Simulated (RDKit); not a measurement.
# UFF run of C3H7NSi (SMILES C#CC[SiH2]N)

We compute a structure relaxation of C3H7NSi. Input form: a Python script.

The calculation is run with RDKit 2026.09.1.

### Step 1. Starting point

C3H7NSi: 12 atoms, total charge 0, spin state singlet. As SMILES, `C#CC[SiH2]N`. The coordinates come from a GFN2-xTB relaxation. This is one conformer, not always the lowest. The run starts from this shape.

Bond lengths: C1–C2 1.198 Å, C2–C3 1.441 Å, C3–Si4 1.924 Å, Si4–N5 1.723 Å, C1–H6 1.049 Å, C3–H7 1.094 Å, C3–H8 1.092 Å, Si4–H9 1.462 Å, Si4–H10 1.464 Å, N5–H11 1.008 Å, N5–H12 1.007 Å. Some angles: C1–C2–C3 178.1°, C2–C3–Si4 111.6°, C3–Si4–N5 115.0°, C2–C1–H6 178.4°, C2–C3–H7 108.6°, C2–C3–H8 108.8°, Si4–C3–H7 110.1°, Si4–C3–H8 110.4°, C3–Si4–H9 109.0°, C3–Si4–H10 107.5°.

### Step 2. A geometry optimisation at UFF

mol.sdf reads:

```

     RDKit          3D

 12 11  0  0  0  0  0  0  0  0999 V2000
   -1.1057    1.4193    1.8170 C   0  0  0  0  0  0  0  0  0  0  0  0
   -0.5414    0.4322    1.4408 C   0  0  0  0  0  0  0  0  0  0  0  0
    0.1459   -0.7338    0.9460 C   0  0  0  0  0  0  0  0  0  0  0  0
    0.9374   -0.4102   -0.7778 Si  0  0  0  0  0  4  0  0  0  0  0  0
   -0.1604    0.1221   -1.9948 N   0  0  0  0  0  0  0  0  0  0  0  0
   -1.6063    2.2696    2.1718 H   0  0  0  0  0  0  0  0  0  0  0  0
   -0.5680   -1.5599    0.8833 H   0  0  0  0  0  0  0  0  0  0  0  0
    0.9120   -1.0236    1.6683 H   0  0  0  0  0  0  0  0  0  0  0  0
    1.9314    0.6540   -0.6518 H   0  0  0  0  0  0  0  0  0  0  0  0
    1.4798   -1.6826   -1.2590 H   0  0  0  0  0  0  0  0  0  0  0  0
   -0.8511   -0.5226   -2.3461 H   0  0  0  0  0  0  0  0  0  0  0  0
   -0.5737    1.0354   -1.8978 H   0  0  0  0  0  0  0  0  0  0  0  0
  2  1  3  0
  3  2  1  0
  4  3  1  0
  5  4  1  0
  6  1  1  0
  7  3  1  0
  8  3  1  0
  9  4  1  0
 10  4  1  0
 11  5  1  0
 12  5  1  0
M  END
$$$$
```

ff.py reads:

```python
import json
import numpy as np
from rdkit import Chem
from rdkit.Chem import AllChem

molecule = Chem.MolFromMolFile("mol.sdf", removeHs=False)
symbols = [a.GetSymbol() for a in molecule.GetAtoms()]
start = molecule.GetConformer().GetPositions().copy()

ff = AllChem.UFFGetMoleculeForceField(molecule)
e0 = ff.CalcEnergy()
print(f"start   E = {e0:.5f} kcal/mol")
path, flag, n = [], 1, 0
while flag and n < 2000:
    flag = ff.Minimize(maxIts=20, forceTol=0.0001)
    n += 20
    path.append((n, ff.CalcEnergy(), molecule.GetConformer().GetPositions().tolist()))
    print(f"{n:5d}   E = {path[-1][1]:.5f} kcal/mol")
print("converged" if flag == 0 else "iteration limit reached")
final = molecule.GetConformer().GetPositions()
for a, p in zip(symbols, final):
    print(f"{a:<2} {p[0]:11.5f} {p[1]:11.5f} {p[2]:11.5f}")
print(f"energy gained {e0 - path[-1][1]:.4f} kcal/mol")
json.dump(dict(symbols=symbols, start=start.tolist(), start_energy=e0, energy=path[-1][1], final=final.tolist(), path=path, success=flag == 0), open("results.json", "w"))
```

Run with:

```sh
$ python ff.py
```

What it wrote:

```text
start   E = 8.87617 kcal/mol
   20   E = -1.04733 kcal/mol
   40   E = -1.32148 kcal/mol
   60   E = -1.32533 kcal/mol
   80   E = -1.32608 kcal/mol
  100   E = -1.32633 kcal/mol
  120   E = -1.32642 kcal/mol
  140   E = -1.32646 kcal/mol
  160   E = -1.32647 kcal/mol
  180   E = -1.32648 kcal/mol
  200   E = -1.32648 kcal/mol
  220   E = -1.32648 kcal/mol
  240   E = -1.32648 kcal/mol
converged
C     -1.08832     1.46624     1.73321
C     -0.55729     0.46232     1.32832
C      0.08628    -0.75763     0.83761
Si     0.99775    -0.39917    -0.75497
N     -0.15926     0.12427    -2.01627
H     -1.55431     2.34758     2.08811
H     -0.68419    -1.53454     0.65439
H      0.80621    -1.12524     1.59735
H      1.98958     0.66220    -0.52667
H      1.68508    -1.61923    -1.20274
H     -0.89471    -0.61478    -2.07748
H     -0.62691     0.98788    -1.66097
energy gained 10.2026 kcal/mol
```

Wall time 0.2 s (1 thread of Intel Xeon Platinum 8488C (Sapphire Rapids), shared host).

The path in brief:

```tsv
step	energy from the first frame kept (eV)
20	0.0000
40	-0.0119
60	-0.0121
80	-0.0121
100	-0.0121
120	-0.0121
140	-0.0121
160	-0.0121
180	-0.0121
200	-0.0121
220	-0.0121
240	-0.0121
```

After the run. Bond lengths: C1–C2 1.206 Å, C2–C3 1.464 Å, C3–Si4 1.870 Å, Si4–N5 1.790 Å, C1–H6 1.058 Å, C3–H7 1.109 Å, C3–H8 1.109 Å, Si4–H9 1.470 Å, Si4–H10 1.470 Å, N5–H11 1.044 Å, N5–H12 1.044 Å. Some angles: C1–C2–C3 179.9°, C2–C3–Si4 109.9°, C3–Si4–N5 109.9°, C2–C1–H6 180.0°, C2–C3–H7 109.5°, C2–C3–H8 109.4°, Si4–C3–H7 109.4°, Si4–C3–H8 109.3°, C3–Si4–H9 109.6°, C3–Si4–H10 109.2°.

### Step 3. Results

At UFF:

```
                      quantity        value
steric energy (arbitrary zero)  -0.00211 Eh
```

**Reading.** At the final geometry: Bond lengths: C1–C2 1.206 Å, C2–C3 1.464 Å, C3–Si4 1.870 Å, Si4–N5 1.790 Å, C1–H6 1.058 Å, C3–H7 1.109 Å, C3–H8 1.109 Å, Si4–H9 1.470 Å, Si4–H10 1.470 Å, N5–H11 1.044 Å, N5–H12 1.044 Å. Some angles: C1–C2–C3 179.9°, C2–C3–Si4 109.9°, C3–Si4–N5 109.9°, C2–C1–H6 180.0°, C2–C3–H7 109.5°, C2–C3–H8 109.4°, Si4–C3–H7 109.4°, Si4–C3–H8 109.3°, C3–Si4–H9 109.6°, C3–Si4–H10 109.2°. The optimisation took 240 steps and changed the energy by -0.442 eV.
